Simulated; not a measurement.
# CoO: a scan of the volume

Aim, for CoO: follow the energy without spin against volume.

Method: DFT PBE+U, scalar-relativistic, plane waves, PAW.

## (1) The starting structure

The structure is cubic, space group F-43m (No. 216). The conventional cell has a = 4.639 Å, b = 4.639 Å, c = 4.639 Å, α = 90.00°, β = 90.00°, γ = 90.00°. Around Co (site symmetry -43m) lie 4 O at 2.01 Å. O (site symmetry -43m) is surrounded by 4 Co at 2.01 Å.

Structure file:

```
Co O
1.0
     0.00000    2.31925    2.31925
     2.31925    0.00000    2.31925
     2.31925    2.31925    0.00000
Co O
1 1
Direct
  0.00000 0.00000 0.00000
  0.25000 0.25000 0.25000
```

It is the result of an earlier relaxation at this level (volume 12.48 Å³/atom; gap on the mesh: 0.43 eV, site moments up to 2.5 μB).


## (2) V/V0 = 0.8, start: no spin polarisation

Contents of input.yaml:

```yaml
crystal:
  lattice:
    - [0.0, 2.1530055825, 2.1530055825]
    - [2.1530055825, 0.0, 2.1530055825]
    - [2.1530055825, 2.1530055825, 0.0]
  atoms:
    - { symbol: Co, position: [0.0, 0.0, 0.0] }
    - { symbol: O, position: [0.25, 0.25, 0.25] }
basis:
  ecutwfc: 420
kpoints:
  mp_grid: { grid: [14, 14, 14] }
hamiltonian:
  xc: pbe
  hubbard: { sites: [{ species: Co, l: d, u_eff: 3.32 }] }
scf:
  occupations: { method: gaussian, width: 0.02 }
output:
  forces: true
  stress: true
  eigenvalues: true
```

Started as:

```sh
$ dft run input.yaml --threads 1 --pin off --max-ram 2560MiB --backend cpu --events-out ev --progress --plain --runs-dir out
```

The log of the run, cut to the lines that bear on the results:

```text
Warning: RAYON_NUM_THREADS=1 ignored (pool sized by the plan → 1); use --threads N
Co: projections on atomic orbitals take those of the free atom [Ne] 3s2 3p6 3d7 4s2, of charge +0.00 (hamiltonian.pseudopotentials.projection_atoms); the dataset's partial waves leave at most 1.4e-6 of an orbital's norm unspanned inside its sphere
O: projections on atomic orbitals take those of the free atom [He] 2s2 2p4, of charge +0.00 (hamiltonian.pseudopotentials.projection_atoms); the dataset's partial waves leave at most 1.9e-8 of an orbital's norm unspanned inside its sphere
[...]
Pseudopotentials: kind: paw
Pseudopotential: Co, paw, valence charge 17, recommended cutoff 420 eV (normal), Co.paw
Pseudopotential: O, paw, valence charge 6, recommended cutoff 420 eV (normal), O.paw
Functional definition: PBE
[...]
Crystal: 2 atoms, lattice volume = 19.960 Å³
Basis set: ecut = 420 eV, 387 PW (Γ), exchange–correlation on 48×48×48 points (8 copies of the dense FFT grid, shifted against one another)
Bands: 16, of which v1, the nominal top of the filled ones, is band 12 counted from 1 (11 counted from 0)
Symmetry: 24 space group operations
Space group: F-43m (ITA 216), of the structure as read, at distance tolerance 2.7e-5 Å
k-points: 104 of 2744 (time reversal used)
[...]
SCF iter   1: F=—  HF=-5692.664912 eV  |F-HF|=—  |Δ(HF+E_count)|=         —  Δρ=4.23e-1  dr2=2.77e1  ethr=3.10e-3  ⟨swp⟩=4.9  Hψ=7716  notcnv=0
[...]
SCF iter  11: F=-5689.426725 eV  HF=-5689.426725 eV  |F-HF|=4.27e-9  |Δ(HF+E_count)|=   3.84e-9  Δρ=6.21e-6  dr2=5.00e-9  ethr=2.06e-10  ⟨swp⟩=2.4  Hψ=5402  notcnv=0
[...]
SCF converged after 11 iterations
Free energy (F): -5689.426725 eV
[...]
E sigma→0 (E₀):  -5689.426496 eV
Entropy (-TS):   -0.000459 eV (-0.229 meV/atom)
Fermi energy:    13.402143 eV
[...]
--- Forces (eV/Å), atoms counted from 1 ---
  atom   1  Co    -0.00000000     0.00000000    -0.00000000
  atom   2  O      0.00000000    -0.00000000     0.00000000
[...]
--- Stress (GPa, compression-positive) ---
        8.821492      -0.000000       0.000000
       -0.000000       8.821492      -0.000000
        0.000000      -0.000000       8.821492
  P = ⅓ Tr σ = 8.8215 GPa (88.215 kbar)
--- Band table (eV; the first three rows and the last of 104) ---
  k-point 0: bands = ["-81.3070", "-44.6329", "-44.6329", "-44.6329", "-7.8998", "6.5865", "6.5865", "6.5865", "10.8724", "10.8724", "13.9569", "15.0030", "15.0030", "15.0030", "28.8844", "28.8844"]
[...]
Occupation matrices written to <dir>
```

Wall time 6.2 s (1 thread of Intel Xeon at 2.70GHz, shared host); peak memory 0.35 GiB.

This run gives -2844.7132 eV/atom at zero smearing, pressure 8.82 GPa and no gap on the mesh. The log warns that the count of filled bands differs between k-points.

## (3) V/V0 = 0.86, start: no spin polarisation

Changes to input.yaml since step 2:

```diff
@@ -2,5 +2,5 @@
   lattice:
-    - [0.0, 2.1530055825, 2.1530055825]
-    - [2.1530055825, 0.0, 2.1530055825]
-    - [2.1530055825, 2.1530055825, 0.0]
+    - [0.0, 2.2055385038, 2.2055385038]
+    - [2.2055385038, 0.0, 2.2055385038]
+    - [2.2055385038, 2.2055385038, 0.0]
   atoms:
```

Started as:

```sh
$ dft run input.yaml --threads 1 --pin off --max-ram 2560MiB --backend cpu --events-out ev --progress --plain --runs-dir out
```

The log of the run, cut to the lines that bear on the results:

```text
Warning: RAYON_NUM_THREADS=1 ignored (pool sized by the plan → 1); use --threads N
Co: projections on atomic orbitals take those of the free atom [Ne] 3s2 3p6 3d7 4s2, of charge +0.00 (hamiltonian.pseudopotentials.projection_atoms); the dataset's partial waves leave at most 1.4e-6 of an orbital's norm unspanned inside its sphere
O: projections on atomic orbitals take those of the free atom [He] 2s2 2p4, of charge +0.00 (hamiltonian.pseudopotentials.projection_atoms); the dataset's partial waves leave at most 1.9e-8 of an orbital's norm unspanned inside its sphere
[...]
[... 4 set-up lines as earlier in the session ...]
[...]
Crystal: 2 atoms, lattice volume = 21.457 Å³
[...]
SCF iter  11: F=-5689.440301 eV  HF=-5689.440301 eV  |F-HF|=7.69e-10  |Δ(HF+E_count)|=   2.26e-8  Δρ=2.91e-6  dr2=1.05e-9  ethr=4.35e-10  ⟨swp⟩=6.9  Hψ=6563  notcnv=0
[...]
SCF converged after 11 iterations
Free energy (F): -5689.440301 eV
[...]
E sigma→0 (E₀):  -5689.440012 eV
Entropy (-TS):   -0.000577 eV (-0.288 meV/atom)
Fermi energy:    12.028610 eV
[...]
--- Forces (eV/Å), atoms counted from 1 ---
  atom   1  Co    -0.00000000    -0.00000000    -0.00000000
  atom   2  O      0.00000000    -0.00000000    -0.00000000
[...]
--- Stress (GPa, compression-positive) ---
       -4.972023      -0.000000       0.000000
        0.000000      -4.972023      -0.000000
        0.000000      -0.000000      -4.972023
  P = ⅓ Tr σ = -4.9720 GPa (-49.720 kbar)
--- Band table (eV; the first three rows and the last of 104) ---
  k-point 0: bands = ["-82.5357", "-45.8589", "-45.8589", "-45.8589", "-8.6524", "5.7723", "5.7723", "5.7723", "9.6532", "9.6532", "12.5024", "13.4921", "13.4921", "13.4921", "26.9983", "26.9983"]
[...]
Occupation matrices written to <dir>
```

Run time: 5.7 s. Hardware: 1 thread of Intel Xeon at 2.70GHz, shared host; peak memory 0.36 GiB.

Read-out: -2844.7200 eV/atom at zero smearing, pressure -4.97 GPa and no gap on the mesh. The log warns that the count of filled bands differs between k-points.

## (4) V/V0 = 0.92, start: no spin polarisation

Changes to input.yaml since step 3:

```diff
@@ -2,5 +2,5 @@
   lattice:
-    - [0.0, 2.2055385038, 2.2055385038]
-    - [2.2055385038, 0.0, 2.2055385038]
-    - [2.2055385038, 2.2055385038, 0.0]
+    - [0.0, 2.2556814567, 2.2556814567]
+    - [2.2556814567, 0.0, 2.2556814567]
+    - [2.2556814567, 2.2556814567, 0.0]
   atoms:
```

Started as:

```sh
$ dft run input.yaml --threads 1 --pin off --max-ram 2560MiB --backend cpu --events-out ev --progress --plain --runs-dir out
```

The log of the run, cut to the lines that bear on the results:

```text
Warning: RAYON_NUM_THREADS=1 ignored (pool sized by the plan → 1); use --threads N
Co: projections on atomic orbitals take those of the free atom [Ne] 3s2 3p6 3d7 4s2, of charge +0.00 (hamiltonian.pseudopotentials.projection_atoms); the dataset's partial waves leave at most 1.4e-6 of an orbital's norm unspanned inside its sphere
O: projections on atomic orbitals take those of the free atom [He] 2s2 2p4, of charge +0.00 (hamiltonian.pseudopotentials.projection_atoms); the dataset's partial waves leave at most 1.9e-8 of an orbital's norm unspanned inside its sphere
[...]
[... 4 set-up lines as earlier in the session ...]
[...]
Crystal: 2 atoms, lattice volume = 22.954 Å³
[...]
SCF iter  11: F=-5689.348231 eV  HF=-5689.348231 eV  |F-HF|=1.16e-8  |Δ(HF+E_count)|=   2.62e-8  Δρ=9.27e-6  dr2=1.60e-8  ethr=4.35e-10  ⟨swp⟩=3.9  Hψ=4660  notcnv=0
[...]
SCF converged after 11 iterations
Free energy (F): -5689.348231 eV
[...]
E sigma→0 (E₀):  -5689.347802 eV
Entropy (-TS):   -0.000858 eV (-0.429 meV/atom)
Fermi energy:    10.832098 eV
[...]
--- Forces (eV/Å), atoms counted from 1 ---
  atom   1  Co    -0.00000000     0.00000000     0.00000000
  atom   2  O      0.00000000    -0.00000000     0.00000000
[...]
--- Stress (GPa, compression-positive) ---
      -14.097619       0.000000       0.000000
        0.000000     -14.097619      -0.000000
        0.000000      -0.000000     -14.097619
  P = ⅓ Tr σ = -14.0976 GPa (-140.976 kbar)
--- Band table (eV; the first three rows and the last of 104) ---
  k-point 0: bands = ["-83.6118", "-46.9332", "-46.9332", "-46.9332", "-9.3067", "5.0628", "5.0628", "5.0628", "8.5819", "8.5819", "11.2397", "12.1775", "12.1775", "12.1775", "25.3339", "25.3339"]
[...]
Occupation matrices written to <dir>
```

Run time: 8.9 s. Hardware: 1 thread of Intel Xeon at 2.70GHz, shared host; peak memory 0.36 GiB.

This run gives -2844.6739 eV/atom at zero smearing, pressure -14.10 GPa and no gap on the mesh. The log warns that the count of filled bands differs between k-points.

## (5) V/V0 = 0.96, start: no spin polarisation

Changes to input.yaml since step 4:

```diff
@@ -2,5 +2,5 @@
   lattice:
-    - [0.0, 2.2556814567, 2.2556814567]
-    - [2.2556814567, 0.0, 2.2556814567]
-    - [2.2556814567, 2.2556814567, 0.0]
+    - [0.0, 2.2879098318, 2.2879098318]
+    - [2.2879098318, 0.0, 2.2879098318]
+    - [2.2879098318, 2.2879098318, 0.0]
   atoms:
```

Started as:

```sh
$ dft run input.yaml --threads 1 --pin off --max-ram 2560MiB --backend cpu --events-out ev --progress --plain --runs-dir out
```

The log of the run, cut to the lines that bear on the results:

```text
Warning: RAYON_NUM_THREADS=1 ignored (pool sized by the plan → 1); use --threads N
Co: projections on atomic orbitals take those of the free atom [Ne] 3s2 3p6 3d7 4s2, of charge +0.00 (hamiltonian.pseudopotentials.projection_atoms); the dataset's partial waves leave at most 1.4e-6 of an orbital's norm unspanned inside its sphere
O: projections on atomic orbitals take those of the free atom [He] 2s2 2p4, of charge +0.00 (hamiltonian.pseudopotentials.projection_atoms); the dataset's partial waves leave at most 1.9e-8 of an orbital's norm unspanned inside its sphere
[...]
[... 4 set-up lines as earlier in the session ...]
[...]
Crystal: 2 atoms, lattice volume = 23.952 Å³
[...]
SCF iter  12: F=-5689.246516 eV  HF=-5689.246516 eV  |F-HF|=5.29e-9  |Δ(HF+E_count)|=   3.91e-8  Δρ=6.47e-6  dr2=6.43e-9  ethr=4.35e-10  ⟨swp⟩=3.0  Hψ=6139  notcnv=0
[...]
SCF converged after 12 iterations
Free energy (F): -5689.246516 eV
[...]
E sigma→0 (E₀):  -5689.246038 eV
Entropy (-TS):   -0.000957 eV (-0.479 meV/atom)
Fermi energy:    10.116095 eV
[...]
--- Forces (eV/Å), atoms counted from 1 ---
  atom   1  Co    -0.00000000    -0.00000000    -0.00000000
  atom   2  O      0.00000000    -0.00000000     0.00000000
[...]
--- Stress (GPa, compression-positive) ---
      -18.374988       0.000000       0.000000
        0.000000     -18.374988      -0.000000
        0.000000      -0.000000     -18.374988
  P = ⅓ Tr σ = -18.3750 GPa (-183.750 kbar)
--- Band table (eV; the first three rows and the last of 104) ---
  k-point 0: bands = ["-84.2581", "-47.5788", "-47.5788", "-47.5788", "-9.6981", "4.6391", "4.6391", "4.6391", "7.9369", "7.9369", "10.4874", "11.3925", "11.3925", "11.3925", "24.3289", "24.3289"]
[...]
Occupation matrices written to <dir>
```

Wall time 7.6 s (1 thread of Intel Xeon at 2.70GHz, shared host); peak memory 0.36 GiB.

This run gives -2844.6230 eV/atom at zero smearing, pressure -18.37 GPa and no gap on the mesh. The log warns that the count of filled bands differs between k-points.

## (6) V/V0 = 1, start: no spin polarisation

Changes to input.yaml since step 5:

```diff
@@ -2,5 +2,5 @@
   lattice:
-    - [0.0, 2.2879098318, 2.2879098318]
-    - [2.2879098318, 0.0, 2.2879098318]
-    - [2.2879098318, 2.2879098318, 0.0]
+    - [0.0, 2.3192549574, 2.3192549574]
+    - [2.3192549574, 0.0, 2.3192549574]
+    - [2.3192549574, 2.3192549574, 0.0]
   atoms:
@@ -21 +21,5 @@
   eigenvalues: true
+  write_density: true
+  write_potential: true
+  elf: true
+  volumetric_format: npy
```

Started as:

```sh
$ dft run input.yaml --threads 1 --pin off --max-ram 2560MiB --backend cpu --events-out ev --progress --plain --runs-dir out
```

The log of the run, cut to the lines that bear on the results:

```text
Warning: RAYON_NUM_THREADS=1 ignored (pool sized by the plan → 1); use --threads N
Co: projections on atomic orbitals take those of the free atom [Ne] 3s2 3p6 3d7 4s2, of charge +0.00 (hamiltonian.pseudopotentials.projection_atoms); the dataset's partial waves leave at most 1.4e-6 of an orbital's norm unspanned inside its sphere
O: projections on atomic orbitals take those of the free atom [He] 2s2 2p4, of charge +0.00 (hamiltonian.pseudopotentials.projection_atoms); the dataset's partial waves leave at most 1.9e-8 of an orbital's norm unspanned inside its sphere
[...]
[... 4 set-up lines as earlier in the session ...]
[...]
Crystal: 2 atoms, lattice volume = 24.950 Å³
[...]
SCF iter  12: F=-5689.121511 eV  HF=-5689.121511 eV  |F-HF|=2.74e-8  |Δ(HF+E_count)|=   1.78e-7  Δρ=1.22e-5  dr2=3.29e-8  ethr=4.35e-10  ⟨swp⟩=8.9  Hψ=11293  notcnv=0
[...]
SCF converged after 12 iterations
Free energy (F): -5689.121511 eV
[...]
E sigma→0 (E₀):  -5689.121014 eV
Entropy (-TS):   -0.000994 eV (-0.497 meV/atom)
Fermi energy:    9.456181 eV
[...]
--- Forces (eV/Å), atoms counted from 1 ---
  atom   1  Co    -0.00000000     0.00000000     0.00000000
  atom   2  O      0.00000000    -0.00000000    -0.00000000
[...]
--- Stress (GPa, compression-positive) ---
      -21.592961       0.000000       0.000000
        0.000000     -21.592961      -0.000000
        0.000000      -0.000000     -21.592961
  P = ⅓ Tr σ = -21.5930 GPa (-215.930 kbar)
--- Band table (eV; the first three rows and the last of 104) ---
  k-point 0: bands = ["-84.8553", "-48.1752", "-48.1752", "-48.1752", "-10.0588", "4.2471", "4.2471", "4.2471", "7.3404", "7.3404", "9.7970", "10.6687", "10.6687", "10.6687", "23.3958", "23.3958"]
[...]
Occupation matrices written to <dir>
```

Run time: 8.3 s. Hardware: 1 thread of Intel Xeon at 2.70GHz, shared host; peak memory 0.38 GiB.

Axes a, b and c in the maps are those of this run's conventional cell (a, b, c = 4.639, 4.639, 4.639 Å).

Density in a lattice plane of the grid's cell (edges 4.64 and 4.64 Å, at 0.000 of the third edge), which holds Co.

Ten even steps from ' ' (0.02 e/Å³) to '@' (57.16 e/Å³):
```
**==..                                      ..==
....                                          ..
                                                
                                                
                                                
                                                
                                                
                      ......                    
                    ..==**==..                  
                    ::**@@**::                  
                    ..==**==..                  
                      ......                    
                                                
                                                
                                                
                                                
                                                
....                                          ..
**==..                                      ..==
@@**::                                      ::**
```
Columns run along the first of these edges and rows up along the second, over one cell in 24 and 20 even steps from the bottom left corner. Atoms in the plane (fractional): Co at (0.00, 0.00), Co at (0.50, 0.50).

ELF in the same plane.

Ten even steps from ' ' (0.01) to '@' (0.98):
```
@@@@##==::....                      ....::==##@@
##**==::......                      ......::==**
==--::..  ........              ........  ..::--
::::........::::....          ....::::........::
..........::::::..................::::::........
      ....::::........::::::........::::....    
        ........  ..::--==--::..  ........      
            ......::==**##**==::......          
            ....::==##@@@@@@##==::....          
            ..::--++%%@@@@@@%%++--::..          
            ....::==##@@@@@@##==::....          
            ......::==**##**==::......          
        ........  ..::--==--::..  ........      
      ....::::........::::::........::::....    
..........::::::..................::::::........
::::........::::....          ....::::........::
==--::..  ........              ........  ..::--
##**==::......                      ......::==**
@@@@##==::....                      ....::==##@@
@@@@%%++--::..                      ..::--++%%@@
```
Columns run along the first of these edges and rows up along the second, over one cell in 24 and 20 even steps from the bottom left corner. Atoms in the plane (fractional): Co at (0.00, 0.00), Co at (0.50, 0.50).

Both are smooth fields of the valence electrons: close to the nuclei they are not physical.

Maxima of ELF outside the ion cores: 0.84 in the shell around O, 0.6 Å from O.

This run gives -2844.5605 eV/atom at zero smearing, pressure -21.59 GPa and no gap on the mesh. The log warns that the count of filled bands differs between k-points.

[end of part 1 of 2]
